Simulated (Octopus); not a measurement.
# InNH4 (SMILES [NH2][InH2]): a chain of runs, part 4 of 4

Octopus 16.4.

## 5. Energy and forces at PZ81 LDA (scalar, in the pseudopotentials, hgh_lda potentials, box margin 4.5 angstrom, extra states 0, grid spacing 0.094 angstrom, mix field default) (run 8)

On the command line:

```sh
OMP_NUM_THREADS=1 octopus > gs.log
```

The log of the run:

```text
Version                : 16.4
************************** Calculation Mode **************************
Input: [CalculationMode = gs]
Input: [SpinComponents = unpolarized]
******************************* Space ********************************
Octopus will run in 3 dimension(s).
Octopus will treat the system as periodic in 0 dimension(s).
Input: [AllElectronType = no]
Input: [PseudopotentialSet = hgh_lda]
Reading Coordinates from Coordinates block
****************************** Species *******************************
  Species 'N'
    type             : pseudopotential
    file format      : HGH
    valence charge   : 5.0
    atomic number    :   7
    form on file     : kleinman-bylander
    lmax             : 1
    llocal           : -1
    projectors per l : 3
    total projectors : 6
    application form : kleinman-bylander
    orbitals         :  4
    bound orbitals   :  4
  Species 'In'
    type             : pseudopotential
    file format      : HGH
    valence charge   : 3.0
    atomic number    :  49
    form on file     : kleinman-bylander
    lmax             : 2
    llocal           : -1
    projectors per l : 3
    total projectors : 9
    application form : kleinman-bylander
    orbitals         :  4
    bound orbitals   :  4
  Species 'H'
    type             : pseudopotential
    file format      : HGH
    valence charge   : 1.0
    atomic number    :   1
    form on file     : kleinman-bylander
    lmax             :-1
    llocal           : -1
    projectors per l : 3
    total projectors : 0
    application form : local
    orbitals         :  1
    bound orbitals   :  1
***************************** Symmetries *****************************
Symmetry elements :
Symmetry group    : C1
Input: [CurvMethod = curv_affine]
Input: [DerivativesStencil = stencil_star]
Input: [SmearingFunction = semiconducting]
Input: [SymmetrizeDensity = no]
******************************* States *******************************
Total electronic charge  =       12.000
Number of states         =        6
States block-size        =        4
************************** Parallelization ***************************
Info: Octopus will run in *serial*
******************************** Grid ********************************
Simulation Box:
  Type = minimum
  Radius  [A] =   4.500
Main mesh:
  Spacing [A] = ( 0.094, 0.094, 0.094)    volume/point [A^3] =      0.00083
  # inner mesh =     967118
  # total mesh =    1146207
  Grid Cutoff [eV] =  4255.660099    Grid Cutoff [Ry] =   312.785276
Input: [StatesPack = yes]
Input: [StatesOrthogonalization = cholesky_serial]
**************************** Theory Level ****************************
Input: [TheoryLevel = kohn_sham]
Exchange-correlation:
  Exchange
    Slater exchange (LDA)
  Correlation
    Perdew & Zunger (Modified) (LDA)
****************************** Hartree *******************************
Input: [DressedOrbitals = no]
The chosen Poisson solver is 'interpolating scaling functions'
Input: [FilterPotentials = filter_TS]
Info: Pseudopotential for N
  Radii for localized parts:
    local part     =  0.7 A
    non-local part =  0.8 A
    orbitals       =  4.2 A
Info: Pseudopotential for In
  Radii for localized parts:
    local part     =  1.3 A
    non-local part =  3.0 A
    orbitals       =  6.9 A
Info: Pseudopotential for H
  Radii for localized parts:
    local part     =  0.4 A
    non-local part =  0.0 A
    orbitals       =  4.6 A
Input: [RelativisticCorrection = non_relativistic]
Input: [DFTULevel = dft_u_none]
Input: [MagneticConstrain = 0]
****************** Approximate memory requirements *******************
Mesh
  global  :       8.7 MiB
  local   :      35.0 MiB
  total   :      43.7 MiB
States
  real    :      52.5 MiB (par_kpoints + par_states + par_domains)
  complex :     104.9 MiB (par_kpoints + par_states + par_domains)
Info: Generating external potential
      done.
Input: [InteractionTiming = timing_exact]
Info: Octopus initialization completed.
Info: Starting calculation mode.
Info: Allocating ground state wave-functions
      Block       1 contains       4 states:       1 -       4
      Block       2 contains       2 states:       5 -       6
Info: Ground-state allocation done.
Info: Could not find 'restart/gs' directory for restart.
Info: No restart information will be read.
** Warning:
**   Unable to read wavefunctions.
**   Starting from scratch!
**************************** Eigensolver *****************************
Input: [Eigensolver = cg]
Input: [Preconditioner = pre_filter]
Input: [PreconditionerFilterFactor = 0.5000]
Input: [SubspaceDiagonalization = standard]
Input: [MixField = potential] (what to mix during SCF cycles)
Input: [MixingScheme = broyden]
Info: Mixing uses    4 steps and restarts after   20 steps.
Input: [LCAOStart = lcao_states]
Input: [LCAOScaleFactor = 1.000]
Input: [LCAOMaximumOrbitalRadius = 10.58 A]
Info: Double-precision storage for     6 extra orbitals will be allocated.
Info: Unnormalized total charge =     11.996896
Info: Renormalized total charge =     12.000000
Info: Setting up Hamiltonian.
Info: Performing initial LCAO calculation with     12 orbitals.
Info: Getting Hamiltonian matrix elements.
Eigenvalues [eV]
 #st  Spin   Eigenvalue      Occupation
   1   --   -24.848265       2.000000
   2   --   -15.657995       2.000000
   3   --   -14.265871       2.000000
   4   --   -10.898823       2.000000
   5   --   -10.772695       2.000000
   6   --    -9.083919       2.000000
Info: Ground-state restart information will be written to 'restart/gs'.
Info: SCF using real wavefunctions.
Info: Starting SCF iteration.
*********************** SCF CYCLE ITER #    1 ************************
 etot  = -4.91072420E+02 abs_ev   =  6.10E+00 rel_ev   =  3.44E-02
 ediff =        1.80E+01 abs_dens =  3.75E+00 rel_dens =  3.13E-01
Converged eigenvectors: 0
#  State  Eigenvalue [eV]  Occupation    Error
      1      -25.594050    2.000000   ( 1.3E-01)
      2      -16.586379    2.000000   ( 1.4E-01)
      3      -14.691004    2.000000   ( 9.4E-02)
      4      -11.182432    2.000000   ( 6.5E-02)
      5      -11.003234    2.000000   ( 4.6E-02)
      6       -9.521342    2.000000   ( 6.6E-02)
                                                                     ^
*********************** SCF CYCLE ITER #    2 ************************
 etot  = -4.30723967E+02 abs_ev   =  3.11E+01 rel_ev   =  2.13E-01
 ediff =        2.22E+00 abs_dens =  1.10E+00 rel_dens =  9.18E-02
Converged eigenvectors: 0
#  State  Eigenvalue [eV]  Occupation    Error
      1      -21.730022    2.000000   ( 3.2E-02)
      2      -13.179174    2.000000   ( 2.9E-02)
      3      -12.373352    2.000000   ( 6.8E-02)
      4       -9.663325    2.000000   ( 3.6E-02)
      5       -8.898451    2.000000   ( 1.2E-02)
      6       -7.193203    2.000000   ( 4.7E-02)
                                                                     ^
[eigenvalue tables of the cycles between left out]
*********************** SCF CYCLE ITER #    3 ************************
 etot  = -3.77955164E+02 abs_ev   =  2.09E+01 rel_ev   =  1.67E-01
 ediff =        1.94E+00 abs_dens =  9.79E-01 rel_dens =  8.16E-02
*********************** SCF CYCLE ITER #    4 ************************
 etot  = -4.05427854E+02 abs_ev   =  1.06E+01 rel_ev   =  7.78E-02
 ediff =        1.01E+00 abs_dens =  5.33E-01 rel_dens =  4.45E-02
*********************** SCF CYCLE ITER #    5 ************************
 etot  = -3.91441444E+02 abs_ev   =  9.61E+00 rel_ev   =  7.61E-02
 ediff =        5.14E-01 abs_dens =  2.22E-01 rel_dens =  1.85E-02
*********************** SCF CYCLE ITER #    6 ************************
 etot  = -3.87506435E+02 abs_ev   =  1.46E-01 rel_ev   =  1.15E-03
 ediff =        1.45E-01 abs_dens =  1.22E-01 rel_dens =  1.02E-02
*********************** SCF CYCLE ITER #    7 ************************
 etot  = -3.86263695E+02 abs_ev   =  2.38E-01 rel_ev   =  1.88E-03
 ediff =        4.57E-02 abs_dens =  4.40E-02 rel_dens =  3.67E-03
*********************** SCF CYCLE ITER #    8 ************************
 etot  = -3.86781028E+02 abs_ev   =  6.56E-02 rel_ev   =  5.19E-04
 ediff =        1.90E-02 abs_dens =  2.97E-02 rel_dens =  2.47E-03
*********************** SCF CYCLE ITER #    9 ************************
 etot  = -3.91200906E+02 abs_ev   =  1.84E+00 rel_ev   =  1.43E-02
 ediff =        1.62E-01 abs_dens =  7.55E-02 rel_dens =  6.29E-03
*********************** SCF CYCLE ITER #   10 ************************
 etot  = -3.90451487E+02 abs_ev   =  3.98E-01 rel_ev   =  3.11E-03
 ediff =        2.75E-02 abs_dens =  2.25E-02 rel_dens =  1.88E-03
*********************** SCF CYCLE ITER #   11 ************************
 etot  = -3.89207361E+02 abs_ev   =  5.48E-01 rel_ev   =  4.30E-03
 ediff =        4.57E-02 abs_dens =  1.99E-02 rel_dens =  1.66E-03
*********************** SCF CYCLE ITER #   12 ************************
 etot  = -3.88380836E+02 abs_ev   =  2.59E-01 rel_ev   =  2.04E-03
 ediff =        3.04E-02 abs_dens =  1.54E-02 rel_dens =  1.29E-03
*********************** SCF CYCLE ITER #   13 ************************
 etot  = -3.88497421E+02 abs_ev   =  7.93E-02 rel_ev   =  6.23E-04
 ediff =        4.28E-03 abs_dens =  2.17E-03 rel_dens =  1.81E-04
*********************** SCF CYCLE ITER #   14 ************************
 etot  = -3.88708799E+02 abs_ev   =  8.34E-02 rel_ev   =  6.55E-04
 ediff =        7.77E-03 abs_dens =  3.97E-03 rel_dens =  3.31E-04
*********************** SCF CYCLE ITER #   15 ************************
 etot  = -3.88617920E+02 abs_ev   =  5.02E-02 rel_ev   =  3.94E-04
 ediff =        3.34E-03 abs_dens =  1.40E-03 rel_dens =  1.17E-04
*********************** SCF CYCLE ITER #   16 ************************
 etot  = -3.88512067E+02 abs_ev   =  3.48E-02 rel_ev   =  2.74E-04
 ediff =        3.89E-03 abs_dens =  2.03E-03 rel_dens =  1.69E-04
*********************** SCF CYCLE ITER #   17 ************************
 etot  = -3.88507826E+02 abs_ev   =  1.72E-03 rel_ev   =  1.35E-05
 ediff =        1.56E-04 abs_dens =  3.39E-04 rel_dens =  2.83E-05
*********************** SCF CYCLE ITER #   18 ************************
 etot  = -3.88530599E+02 abs_ev   =  8.77E-03 rel_ev   =  6.89E-05
 ediff =        8.37E-04 abs_dens =  4.44E-04 rel_dens =  3.70E-05
*********************** SCF CYCLE ITER #   19 ************************
 etot  = -3.88536300E+02 abs_ev   =  2.62E-04 rel_ev   =  2.06E-06
 ediff =        2.10E-04 abs_dens =  1.66E-04 rel_dens =  1.38E-05
*********************** SCF CYCLE ITER #   20 ************************
 etot  = -3.88527457E+02 abs_ev   =  3.63E-03 rel_ev   =  2.85E-05
 ediff =        3.25E-04 abs_dens =  1.53E-04 rel_dens =  1.28E-05
*********************** SCF CYCLE ITER #   21 ************************
 etot  = -3.88528555E+02 abs_ev   =  7.25E-04 rel_ev   =  5.70E-06
 ediff =        4.03E-05 abs_dens =  2.35E-05 rel_dens =  1.96E-06
*********************** SCF CYCLE ITER #   22 ************************
 etot  = -3.88528094E+02 abs_ev   =  5.91E-05 rel_ev   =  4.65E-07
 ediff =        1.69E-05 abs_dens =  1.31E-05 rel_dens =  1.09E-06
*********************** SCF CYCLE ITER #   23 ************************
 etot  = -3.88528222E+02 abs_ev   =  9.89E-05 rel_ev   =  7.78E-07
 ediff =        4.71E-06 abs_dens =  4.54E-06 rel_dens =  3.78E-07
Converged eigenvectors: 0
#  State  Eigenvalue [eV]  Occupation    Error
      1      -19.945271    2.000000   ( 1.9E-06)
      2      -11.424360    2.000000   ( 2.5E-06)
      3      -10.955736    2.000000   ( 2.4E-07)
      4       -8.120824    2.000000   ( 1.4E-06)
      5       -7.294865    2.000000   ( 1.5E-06)
      6       -5.857790    2.000000   ( 4.6E-07)
                                                                     ^
*********************** SCF CYCLE ITER #   24 ************************
 etot  = -3.88528389E+02 abs_ev   =  8.95E-05 rel_ev   =  7.03E-07
 ediff =        6.14E-06 abs_dens =  2.57E-06 rel_dens =  2.14E-07
Converged eigenvectors: 0
#  State  Eigenvalue [eV]  Occupation    Error
      1      -19.945282    2.000000   ( 1.2E-06)
      2      -11.424370    2.000000   ( 1.9E-06)
      3      -10.955741    2.000000   ( 2.6E-07)
      4       -8.120831    2.000000   ( 1.1E-06)
      5       -7.294866    2.000000   ( 1.1E-06)
      6       -5.857800    2.000000   ( 2.6E-07)
                                                                     ^
Info: SCF converged in   24 iterations
** Warning:
**   Some of the states are not fully converged!
Info: Number of matrix-vector products:       2821
Octopus emitted 2 warnings.
```

It took 2.6 min on 1 thread of Arm Neoverse V1, shared host; peak memory 0.74 GiB.

## 6. All runs side by side

```csv
run,level,grid spacing,sweep point,energy (Eh),dipole moment (D),HOMO energy (eV),largest force (eV/Å),wall time
4,"PZ81 LDA (scalar, in the pseudopotentials, hgh_lda potentials, box margin 4.5 angstrom, extra states 0, grid spacing 0.156 angstrom, mix field default)",0.156,4,-14.300470,0.30,-5.87,1.592,25 s
5,"PZ81 LDA (scalar, in the pseudopotentials, hgh_lda potentials, box margin 4.5 angstrom, extra states 0, grid spacing 0.138 angstrom, mix field default)",0.138,5,-14.286975,0.34,-5.86,1.729,39 s
6,"PZ81 LDA (scalar, in the pseudopotentials, hgh_lda potentials, box margin 4.5 angstrom, extra states 0, grid spacing 0.12 angstrom, mix field default)",0.12,6,-14.280839,0.34,-5.86,1.744,67 s
7,"PZ81 LDA (scalar, in the pseudopotentials, hgh_lda potentials, box margin 4.50002 angstrom, extra states 0, grid spacing 0.105994 angstrom, mix field default)",0.105994,7,-14.278930,0.34,-5.86,1.784,1.7 min
8,"PZ81 LDA (scalar, in the pseudopotentials, hgh_lda potentials, box margin 4.5 angstrom, extra states 0, grid spacing 0.094 angstrom, mix field default)",0.094,8,-14.278154,0.34,-5.86,1.813,2.6 min
```

Convergence of the total energy of singlet InNH4 with the grid spacing, against the last point:

```csv
grid spacing,from the last (mEh),wall time
0.156 Å,-22.316,25 s
0.138 Å,-8.821,39 s
0.12 Å,-2.685,67 s
0.105994 Å,-0.776,1.7 min
0.094 Å,+0.000,2.6 min
```

Convergence of the dipole moment of singlet InNH4 with the grid spacing, against the last point:

```csv
grid spacing,from the last (D),wall time
0.156 Å,-0.0371,25 s
0.138 Å,-0.0008,39 s
0.12 Å,-0.0007,67 s
0.105994 Å,-0.0002,1.7 min
0.094 Å,+0.0000,2.6 min
```

## 7. Summary of results

This closing draws on all 4 parts.

```
                                 quantity         value
            run 8, PZ81 LDA: total energy  -14.27815 Eh
           run 8, PZ81 LDA: dipole moment        0.34 D
             run 8, PZ81 LDA: HOMO energy      -5.86 eV
run 8, PZ81 LDA: largest force on an atom    1.813 eV/Å
```

What this shows: For the total energy of singlet InNH4 to stay within 10 mEh of the last point, 0.138 Å is the first point of the series from which all later ones do (39 s against 2.6 min). For the total energy of singlet InNH4 to stay within 2 mEh of the last point, 0.105994 Å is the first point of the series from which all later ones do (1.7 min against 2.6 min). For the dipole moment of singlet InNH4 to stay within 0.02 D of the last point, 0.138 Å is the first point of the series from which all later ones do (39 s against 2.6 min). For the dipole moment of singlet InNH4 to stay within 0.005 D of the last point, 0.138 Å is the first point of the series from which all later ones do (39 s against 2.6 min). Over the runs the total energy spans 0.607 eV. All runs together took 6.5 min, the longest 2.6 min.
